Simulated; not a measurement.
# 8 HF in a periodic box: molecular dynamics

Purpose: to see how the packed molecules move, order and perhaps react. The start is relaxed first. Runs: 300 steps of 0.5 fs under a Langevin thermostat at 700 K; 400 steps of 0.75 fs under a Langevin thermostat at 700 K. The molecules were packed at random to 0.977 g/cm³.

All numbers below are computed with an electronic-structure code (DFT PBE+D3(BJ), plane waves, PAW, scalar-relativistic, no spin polarisation).

### Step 1. The starting structure

The cell holds 16 atoms (F8H8): a = 6.479 Å, b = 6.479 Å, c = 6.479 Å, α = 90.00°, β = 90.00°, γ = 90.00°.

As a file:

```xyz
16
Lattice="6.4792 0.0000 0.0000 0.0000 6.4792 0.0000 0.0000 0.0000 6.4792" Properties=species:S:1:pos:R:3 pbc="T T T"
F     6.2511    0.1968    2.2203
H     6.0495    0.4993    1.3601
F     4.1959    0.7771    6.2507
H     4.8944    0.6182    5.6515
F     0.3726    1.8580    4.9854
H     0.5431    2.6210    4.4746
F     6.3177    2.9002    2.7397
H     5.9196    3.0196    1.9034
F     2.6320    0.2287    4.3250
H     1.9986    0.6198    3.7611
F     4.6640    3.4472    6.2901
H     4.7317    3.6058    5.3722
F     1.7864    4.4865    6.5431
H     2.2582    3.7383    6.2434
F     3.2185    3.9399    2.2241
H     4.0525    3.7726    1.8386
```

### Step 2. Preparing the start

Contents of input.yaml:

```yaml
accuracy: low
crystal:
  lattice:
    - [6.479224, 0.0, 0.0]
    - [0.0, 6.479224, 0.0]
    - [0.0, 0.0, 6.479224]
  atoms:
    - { symbol: F, position: [0.9647924, 0.0303777, 0.3426813] }
    - { symbol: H, position: [0.9336761, 0.0770648, 0.2099133] }
    - { symbol: F, position: [0.647589, 0.1199365, 0.964731] }
    - { symbol: H, position: [0.7553933, 0.0954089, 0.8722546] }
    - { symbol: F, position: [0.0575112, 0.2867648, 0.7694467] }
    - { symbol: H, position: [0.0838178, 0.4045306, 0.6906148] }
    - { symbol: F, position: [0.9750703, 0.4476196, 0.4228498] }
    - { symbol: H, position: [0.9136267, 0.4660465, 0.2937747] }
    - { symbol: F, position: [0.4062204, 0.035305, 0.6675171] }
    - { symbol: H, position: [0.308458, 0.095657, 0.5804803] }
    - { symbol: F, position: [0.7198381, 0.5320405, 0.9708042] }
    - { symbol: H, position: [0.7302859, 0.5565161, 0.829146] }
    - { symbol: F, position: [0.2757182, 0.692447, 1.0098547] }
    - { symbol: H, position: [0.3485307, 0.5769731, 0.9636012] }
    - { symbol: F, position: [0.4967477, 0.6080834, 0.3432727] }
    - { symbol: H, position: [0.6254649, 0.5822659, 0.2837697] }
basis:
  ecutwfc: 420.0
kpoints:
  mp_grid: { grid: [1, 1, 1] }
hamiltonian:
  xc: pbe
  dispersion: d3bj
scf:
  occupations: { method: fermi_dirac, width: 0.05 }
  lower_state_search: "off"
relax:
  f_tol: 0.3
  max_steps: 15
  adjacent_minimum: "off"
output:
  write_density: true
  write_potential: true
  elf: true
  volumetric_format: npy
```

On the command line:

```console
> dft run input.yaml --threads 1 --pin off --max-ram 3072MiB --backend cpu --events-out ev --progress --plain --runs-dir out
```

Log, cut to the lines that bear on the results:

```text
Warning: RAYON_NUM_THREADS=1 ignored (pool sized by the plan → 1); use --threads N
[...]
Pseudopotentials: kind: paw
Pseudopotential: F, paw, valence charge 7, recommended cutoff 420 eV (normal), F.paw
Pseudopotential: H, paw, valence charge 1, recommended cutoff 420 eV (normal), H.paw
Functional definition: PBE
[...]
Crystal: 16 atoms, lattice volume = 272.000 Å³
Basis set: ecut = 420 eV, 5377 PW (Γ), exchange–correlation on 90×90×90 points (8 copies of the dense FFT grid, shifted against one another)
Bands: 48, of which v1, the nominal top of the filled ones, is band 32 counted from 1 (31 counted from 0)
Symmetry: 1 space group operations
Space group: P1 (ITA 1), of the structure as read, at distance tolerance 6.5e-5 Å
k-points: 1
[...]
SCF iter   1: F=—  HF=-6594.220843 eV  |F-HF|=—  |Δ(HF+E_count)|=         —  Δρ=3.61e-3  dr2=3.98e-2  ethr=1.77e-3  ⟨swp⟩=6.0  Hψ=209  notcnv=0  defer=3
[...]
relax step   1: F+E_penalty+E_count = -6594.20383022 eV  Δ(F+E_penalty+E_count) = +0.000e0 eV  max|allowed force component| = 4.936e-1 eV/Å  Δτ_max = 0.0000 Å  (6 SCF iters, dr2 threshold 1.00e-4 eV, accepted)
[...]
relax step   6: F+E_penalty+E_count = -6595.35691728 eV  Δ(F+E_penalty+E_count) = -1.611e-1 eV  max|allowed force component| = 1.049e0 eV/Å  Δτ_max = 0.1931 Å  (5 SCF iters, dr2 threshold 1.00e-4 eV, accepted)
[...]
relax step   7: F+E_penalty+E_count = -6595.53613509 eV  Δ(F+E_penalty+E_count) = -1.792e-1 eV  max|allowed force component| = 8.036e-1 eV/Å  Δτ_max = 0.1951 Å  (7 SCF iters, dr2 threshold 1.00e-4 eV, accepted)
```

### Step 3. More of the same log: start relaxed

Output, continued:

```text
preconditioner: auto → Resta (q_TF=auto, 2.144 Å⁻¹)  ε∞=2.0  [insulator: Δε(μ)=6.509 eV  Ē_g=18.261 eV  σ=0.050 eV  W_gap=1.00  n_scr=32 (ndim 8)  ℏωp=18.0 eV  f_vac=0.450  D(μ)=0.00/eV (n_scr^D=0)  ε∞_Penn≈2.0]
relax step   8: F+E_penalty+E_count = -6595.71610994 eV  Δ(F+E_penalty+E_count) = -1.800e-1 eV  max|allowed force component| = 7.808e-1 eV/Å  Δτ_max = 0.2000 Å  (6 SCF iters, dr2 threshold 1.00e-4 eV, accepted)
preconditioner: auto → Resta (q_TF=auto, 2.144 Å⁻¹)  ε∞=2.0  [insulator: Δε(μ)=6.604 eV  Ē_g=18.372 eV  σ=0.050 eV  W_gap=1.00  n_scr=32 (ndim 8)  ℏωp=18.0 eV  f_vac=0.455  D(μ)=0.00/eV (n_scr^D=0)  ε∞_Penn≈2.0]
relax step   9: F+E_penalty+E_count = -6595.85987537 eV  Δ(F+E_penalty+E_count) = -1.438e-1 eV  max|allowed force component| = 6.359e-1 eV/Å  Δτ_max = 0.2000 Å  (6 SCF iters, dr2 threshold 1.00e-4 eV, accepted)
preconditioner: auto → Resta (q_TF=auto, 2.144 Å⁻¹)  ε∞=2.0  [insulator: Δε(μ)=6.367 eV  Ē_g=18.411 eV  σ=0.050 eV  W_gap=1.00  n_scr=32 (ndim 8)  ℏωp=18.0 eV  f_vac=0.461  D(μ)=0.00/eV (n_scr^D=0)  ε∞_Penn≈2.0]
relax step  10: F+E_penalty+E_count = -6595.95924461 eV  Δ(F+E_penalty+E_count) = -9.937e-2 eV  max|allowed force component| = 1.233e0 eV/Å  Δτ_max = 0.1941 Å  (6 SCF iters, dr2 threshold 1.00e-4 eV, accepted)
preconditioner: auto → Resta (q_TF=auto, 2.144 Å⁻¹)  ε∞=1.9  [insulator: Δε(μ)=6.585 eV  Ē_g=18.605 eV  σ=0.050 eV  W_gap=1.00  n_scr=32 (ndim 8)  ℏωp=18.0 eV  f_vac=0.467  D(μ)=0.00/eV (n_scr^D=0)  ε∞_Penn≈1.9  vacuum switching on, ρ_ref=2.5e-2 e/Å³]
relax step  11: F+E_penalty+E_count = -6596.10874964 eV  Δ(F+E_penalty+E_count) = -1.495e-1 eV  max|allowed force component| = 8.595e-1 eV/Å  Δτ_max = 0.2000 Å  (6 SCF iters, dr2 threshold 1.00e-4 eV, accepted)
preconditioner: auto → Resta (q_TF=auto, 2.144 Å⁻¹)  ε∞=1.9  [insulator: Δε(μ)=6.566 eV  Ē_g=18.752 eV  σ=0.050 eV  W_gap=1.00  n_scr=32 (ndim 8)  ℏωp=18.0 eV  f_vac=0.473  D(μ)=0.00/eV (n_scr^D=0)  ε∞_Penn≈1.9  vacuum switching on, ρ_ref=2.6e-2 e/Å³]
relax step  12: F+E_penalty+E_count = -6596.20811122 eV  Δ(F+E_penalty+E_count) = -9.936e-2 eV  max|allowed force component| = 4.042e-1 eV/Å  Δτ_max = 0.1937 Å  (5 SCF iters, dr2 threshold 1.00e-4 eV, accepted)
preconditioner: auto → Resta (q_TF=auto, 2.144 Å⁻¹)  ε∞=1.9  [insulator: Δε(μ)=6.518 eV  Ē_g=18.858 eV  σ=0.050 eV  W_gap=1.00  n_scr=32 (ndim 8)  ℏωp=18.0 eV  f_vac=0.478  D(μ)=0.00/eV (n_scr^D=0)  ε∞_Penn≈1.9  vacuum switching on, ρ_ref=2.6e-2 e/Å³]
relax step  13: F+E_penalty+E_count = -6596.27689839 eV  Δ(F+E_penalty+E_count) = -6.879e-2 eV  max|allowed force component| = 2.536e-1 eV/Å  Δτ_max = 0.2000 Å  (7 SCF iters, accepted)
NSCF: frozen V_eff on 1 k-points
the band table was solved once a step of the walk had ended and its energy, with any forces and stress, was formed, with the checks that follow a solve (264 applications of the Hamiltonian). They found nothing against the state; the energy, forces and stress were not computed again (output.eigenvalues in the input reference)
WARN: The input density's exchange-correlation potential varies sharply where the density is thin. Do not read a vacuum level from v_tot or v_xc, or from such a field of the output density. On a cell that repeats whose density bears no net charge and no dipole along the vacuum's axis use v_es (v_loc + v_h of the components); under efield.dipole_correction with no amplitude use v_es + v_field, which holds any external_charges[].barrier, or the levels of the report's work_function block, which leave it out; under a non-zero efield.amplitude the vacuum is tilted and has no level; on a cell that repeats and bears such a dipole with no correction it is tilted too, and efield.dipole_correction with no amplitude gives each side of its ramp a level where efield: is served; in a cell that repeats whose density bears a net charge (total_charge, or a fill off its count) it is curved and has none; of a slab under crystal.periodic whose density bears no net charge use v_es, which has a level on each side, short of where the two are joined; of another it falls or rises all the way out and has none; of a slab beside external_charges read slab_vacuum_level instead, which it has where they leave it neutral. The grid or the basis barely resolves most such structure, and the values can differ between equally converged runs; as a rule a tighter scf.convergence.dr2_threshold does not remove it. Where the density itself ripples (under the LDA too) a higher basis.ecutwfc lessens it. The files hold the spikes' plane waves up to the density's cutoff. Files: v_tot and the like, and their columns of v_z.tsv (output.write_potential); v_xc and the like, and their columns of v_comp_z.tsv (output.write_potential_components); where files of the output density stand in their place, no point of their own thin density is over the threshold below, and this is of outcome.potential() and, of a run that writes arrays (npy), the arrays of these names. Measured: with its Gaussian average of σ = 0.25 Å subtracted twice, the exchange-correlation potential is over 0.1 eV at 2638 of the grid points where the equally averaged density (valence and model cores) is under 1e-3 e/Å³, and 2.36 eV at the most among them, at an averaged density of 7.8e-4 e/Å³. See output.write_potential in the manual, Limitations
Free energy (F): -6596.276898 eV
[...]
Harris-Foulkes:  -6596.276898 eV  (|F-HF|=4.52e-8)
Internal energy: -6596.276898 eV  (E = F + TS)
E sigma→0 (E₀):  -6596.276898 eV
Fermi energy:    -2.490542 eV
--- Per-component energies (eV) ---
  E_band       = -835.451059
  E_kinetic    = 1748.719457
  E_local      = -7471.379828  (includes V_loc(G=0)·N_el)
  E_nonlocal   = 600.377141
  E_hartree    = 2860.702346
  E_xc         = -701.561466
  E_vxc        = -899.434518  (∫ρ·V_xc dr)
  E_paw        = -1609.651109  (= ΣΔE_a)
  E_vpaw       = -535.145967  (= ΣTr[D̂ρ^β])
  E_aug_tail   = 0.007728  (compensation charges beyond the density's cutoff)
  E_ewald      = -2023.200879
  E_disp       = -0.290288  (pairwise vdW)
  E_smearing   = -0.000000  (= −TS)
  E_closure    = -0.000000  (closes the sum)
  Σ components = -6596.276898   (vs F -6596.276898, Δ=0.00e0)
--- Forces (eV/Å), atoms counted from 1 ---
  atom   1  F     -0.04958766    -0.02190438    -0.07926034
  atom   2  H      0.01448363     0.01260815     0.00100624
  atom   3  F      0.04856927     0.04203585    -0.06076331
  atom   4  H      0.01717994    -0.05637860     0.06561003
  atom   5  F     -0.00100042    -0.00183041    -0.04490760
  atom   6  H      0.01104005     0.01530814     0.05094610
  atom   7  F      0.03060562    -0.02063907    -0.01620809
  atom   8  H     -0.03389853    -0.02067389     0.04980469
  atom   9  F     -0.16703853    -0.01858785    -0.22261163
  atom  10  H      0.17175819     0.03763880     0.25363807
  atom  11  F     -0.00898948     0.03451069    -0.06399057
  atom  12  H     -0.11024025    -0.04229316     0.04347621
  atom  13  F      0.10570640     0.01377908     0.00271059
  atom  14  H     -0.04749023     0.00226905    -0.08250467
  atom  15  F      0.02741862     0.00056039     0.03918954
  atom  16  H     -0.00848559     0.02359900     0.06383828
  max |Σ_I F_I| component: 3.11e-5 eV/Å
--- Band table (eV) ---
  k-point 0: bands = ["-28.2083", "-27.9297", "-27.7698", "-27.4834", "-27.2600", "-26.8144", "-26.6257", "-25.8757", "-12.6933", "-12.0092", "-11.5106", "-11.1286", "-10.7424", "-10.1001", "-9.7183", "-9.0365", "-7.9509", "-7.8898", "-7.7505", "-7.6810", "-7.6277", "-7.5206", "-7.4087", "-7.2961", "-7.1123", "-7.0373", "-6.7476", "-6.6471", "-6.4258", "-6.3698", "-5.6960", "-5.6585", "0.6580", "3.4331", "4.2797", "4.3760", "4.8428", "4.9164", "5.0370", "6.3994", "6.5692", "6.8998", "7.2357", "7.3171", "7.4496", "7.6922", "7.7356", "7.8444"]
--- Relaxed structure (13 steps of the walk, 13 accepted, 0 SCFs on fresh bases) ---
  F+E_penalty+E_count = -6596.27689839 eV   max|allowed force component| = 2.536e-1 eV/Å
  atoms:
    - { symbol: F, position: [1.0476321963717392, 0.03358785985164803, 0.3362232534959655] }
    - { symbol: H, position: [0.995404851249452, 0.04299231408488635, 0.19702510192647954] }
    - { symbol: F, position: [0.8788238863419098, 0.04833921363214589, 0.9824009764008457] }
    - { symbol: H, position: [0.9022210879266299, 0.15322205794366972, 0.8790872762877846] }
    - { symbol: F, position: [-0.06673785378841195, 0.348828206891254, 0.7358456107240162] }
    - { symbol: H, position: [-0.04526734432066144, 0.36044974995081064, 0.5900510543486688] }
    - { symbol: F, position: [0.9387252355445421, 0.47953054671794293, 0.35800014432775296] }
    - { symbol: H, position: [1.0493197511143464, 0.5314360145418849, 0.26819543490502135] }
    - { symbol: F, position: [0.36526164657136584, 0.05725194955413846, 0.5844838180239146] }
    - { symbol: H, position: [0.26960892451055996, 0.0385577844652265, 0.4744071137149981] }
    - { symbol: F, position: [0.5601463100478752, 0.5393595965160807, 0.9718677242031649] }
    - { symbol: H, position: [0.5872943164231906, 0.5864302810834653, 0.8369777363825678] }
    - { symbol: F, position: [0.18876615849432343, 0.6208546584131075, 1.1113664474838802] }
    - { symbol: H, position: [0.3324044042499941, 0.5893247595589428, 1.0917980820828792] }
    - { symbol: F, position: [0.5535790690087438, 0.6058166018266764, 0.4245322745221576] }
    - { symbol: H, position: [0.6855580602544015, 0.5710558049681204, 0.3724500511699041] }
```

Wall time 23 s (1 thread of an Arm CPU, shared host); peak memory 0.33 GiB.

Relaxation path:

```tsv
step	energy from step 1 (eV/cell)	largest force component (eV/Å)
1	0.0000	0.4936
2	-0.3503	1.5352
3	-0.6300	1.9478
4	-0.8249	1.2114
5	-0.9920	1.1637
6	-1.1531	1.0493
7	-1.3323	0.8036
8	-1.5123	0.7808
9	-1.6560	0.6359
10	-1.7554	1.2326
11	-1.9049	0.8595
12	-2.0043	0.4042
13	-2.0731	0.2536
```

Step 1 is the start.

Largest move: F3, 1.57 Å.

### Step 4. Run 1

300 steps of 0.5 fs under a Langevin thermostat at 700 K, from the relaxed start. H is given a mass of 2.014 u.

Contents of input.yaml:

```yaml
accuracy: low
crystal:
  lattice:
    - [6.479224, 0.0, 0.0]
    - [0.0, 6.479224, 0.0]
    - [0.0, 0.0, 6.479224]
  atoms:
    - { symbol: F, position: [1.0476322, 0.03358786, 0.33622325] }
    - { symbol: H, position: [0.99540485, 0.04299231, 0.1970251] }
    - { symbol: F, position: [0.87882389, 0.04833921, 0.98240098] }
    - { symbol: H, position: [0.90222109, 0.15322206, 0.87908728] }
    - { symbol: F, position: [-0.06673785, 0.34882821, 0.73584561] }
    - { symbol: H, position: [-0.04526734, 0.36044975, 0.59005105] }
    - { symbol: F, position: [0.93872524, 0.47953055, 0.35800014] }
    - { symbol: H, position: [1.04931975, 0.53143601, 0.26819543] }
    - { symbol: F, position: [0.36526165, 0.05725195, 0.58448382] }
    - { symbol: H, position: [0.26960892, 0.03855778, 0.47440711] }
    - { symbol: F, position: [0.56014631, 0.5393596, 0.97186772] }
    - { symbol: H, position: [0.58729432, 0.58643028, 0.83697774] }
    - { symbol: F, position: [0.18876616, 0.62085466, 1.11136645] }
    - { symbol: H, position: [0.3324044, 0.58932476, 1.09179808] }
    - { symbol: F, position: [0.55357907, 0.6058166, 0.42453227] }
    - { symbol: H, position: [0.68555806, 0.5710558, 0.37245005] }
basis:
  ecutwfc: 420.0
kpoints:
  mp_grid: { grid: [1, 1, 1] }
hamiltonian:
  xc: pbe
  dispersion: d3bj
scf:
  occupations: { method: fermi_dirac, width: 0.05 }
  lower_state_search: "off"
md:
  timestep: 0.5
  n_steps: 300
  ensemble: nvt_langevin
  temperature: 700.0
  initial_velocities: maxwell_boltzmann
  seed: 827431
  friction: 0.02
  masses: [{ species: H, mass: 2.014 }]
```

On the command line:

```console
> dft run input.yaml --threads 1 --pin off --max-ram 3072MiB --backend cpu --events-out ev --progress --plain --runs-dir out
```

Log, cut to the lines that bear on the results:

```text
Warning: md: disabling space-group detection — thermal motion breaks the input geometry's symmetry, so no spatial operation reduces the k-mesh or symmetrises the density; time reversal is kept, so that k and −k are solved as one point where they differ and the mesh holds both, and exact [...]
Warning: RAYON_NUM_THREADS=1 ignored (pool sized by the plan → 1); use --threads N
[...]
Pseudopotentials: kind: paw
Pseudopotential: F, paw, valence charge 7, recommended cutoff 420 eV (normal), F.paw
Pseudopotential: H, paw, valence charge 1, recommended cutoff 420 eV (normal), H.paw
Functional definition: PBE
[...]
md step     2: t =     1.00 fs  T =   636.0 K  F+E_penalty+E_count = -6596.23607716 eV  E_kin = 1.315337 eV  (7 SCF iters)
[...]
md step     4: t =     2.00 fs  T =   519.9 K  F+E_penalty+E_count = -6596.11841045 eV  E_kin = 1.075235 eV  (7 SCF iters)
[...]
md step     6: t =     3.00 fs  T =   429.8 K  F+E_penalty+E_count = -6596.03833133 eV  E_kin = 0.888845 eV  (6 SCF iters)
[...]
md step     8: t =     4.00 fs  T =   465.8 K  F+E_penalty+E_count = -6596.06500992 eV  E_kin = 0.963267 eV  (5 SCF iters)
md step     9: t =     4.50 fs  T =   529.5 K  F+E_penalty+E_count = -6596.10119453 eV  E_kin = 1.095054 eV  (5 SCF iters)
md step    10: t =     5.00 fs  T =   589.7 K  F+E_penalty+E_count = -6596.12965399 eV  E_kin = 1.219692 eV  (7 SCF iters)
```

### Step 5. More of the same log: dynamics from the start

Output, continued, cut to the lines that bear on the results:

```text
md step    11: t =     5.50 fs  T =   579.2 K  F+E_penalty+E_count = -6596.14271672 eV  E_kin = 1.197803 eV  (5 SCF iters)
[...]
md step    27: t =    13.50 fs  T =   431.5 K  F+E_penalty+E_count = -6595.88519578 eV  E_kin = 0.892494 eV  (5 SCF iters)
[...]
md step    43: t =    21.50 fs  T =   395.3 K  F+E_penalty+E_count = -6595.62870306 eV  E_kin = 0.817499 eV  (5 SCF iters)
[...]
  atom   3  F      0.01591045    -0.94008532     0.56549502
  atom   4  H      0.05190458     0.70857109    -0.53800440
  atom   5  F     -3.32237163     1.55547055     3.18167271
  atom   6  H      3.24856665    -1.28553693    -2.93746499
  atom   7  F     -0.36885676     0.56716999    -0.51229728
  atom   8  H      0.34130777    -0.89427159     0.50867518
[...]
--- MD trajectory: 300 steps, t = 0.0 → 150.0 fs ---
  final state: T = 650.9 K   F+E_penalty+E_count = -6595.05133127 eV   E_kin = 1.346258 eV
```

Run time: 5.8 min. Hardware: 1 thread of an Arm CPU, shared host; peak memory 0.33 GiB.

### Step 6. What the atoms did

One step in 22; energies are changes from step 0; msd is the mean square displacement from the start, the centre of mass held:

```tsv
time (fs)	T (K)	potential energy change (meV/atom)	msd H (Å²)	msd F (Å²)
0.0	656	0.0	0.000	0.000
11.0	437	30.6	0.059	0.007
22.0	386	43.5	0.096	0.029
33.0	605	33.6	0.100	0.056
44.0	590	36.7	0.144	0.086
55.0	538	47.4	0.215	0.113
66.0	529	47.0	0.289	0.155
77.0	841	37.6	0.356	0.210
88.0	718	39.1	0.486	0.281
99.0	701	58.0	0.622	0.363
110.0	628	75.9	0.786	0.444
121.0	826	75.5	1.021	0.508
132.0	746	73.0	1.209	0.564
143.0	823	78.9	1.335	0.638
150.0	651	76.6	1.376	0.674
```

time (fs), T (K) and a bar:
```
      0.0        656 #############
      6.5        549 ######
     13.0        488 ##
     19.5        457 
     26.0        502 ###
     32.5        565 #######
     39.0        618 ##########
     45.5        613 ##########
     52.0        574 ########
     58.5        556 ######
     65.0        598 #########
     71.5        680 ##############
     78.5        839 #########################
     85.0        693 ###############
     91.5        709 ################
     98.0        750 ###################
    104.5        682 ###############
    111.0        681 ##############
    117.5        883 ############################
    124.0        921 ##############################
    130.5        703 ################
    137.0        780 #####################
    143.5        758 ###################
    150.0        651 #############
```

Pair distribution over the second half of the run:

```tsv
r (Å)	g F–F	g F–H	g H–H
0.68	0.00	0.00	0.00
0.84	0.00	5.91	0.00
1.00	0.00	12.77	0.00
1.16	0.00	0.02	0.00
1.32	0.00	0.11	0.00
1.48	0.00	0.81	0.00
1.64	0.00	0.76	0.00
1.80	0.00	1.18	0.36
1.96	0.00	1.13	0.62
2.12	0.00	0.70	1.25
2.28	0.62	0.27	1.26
2.44	1.11	0.39	0.89
2.60	1.60	0.43	1.16
2.76	1.64	0.70	1.12
2.92	1.20	0.60	1.37
3.08	1.23	0.65	1.06
```

First peaks of g(r) (not always the tallest), and, where a minimum follows, the mean number of second-named atoms round a first-named one up to the next minimum:

```tsv
pair	peak (Å)	height	minimum (Å)	neighbours
F–F	2.68	1.8	-	-
F–H	0.92	15.0	1.24	1.0
H–H	2.20	1.6	2.36	0.9
```

[end of part 1 of 2]
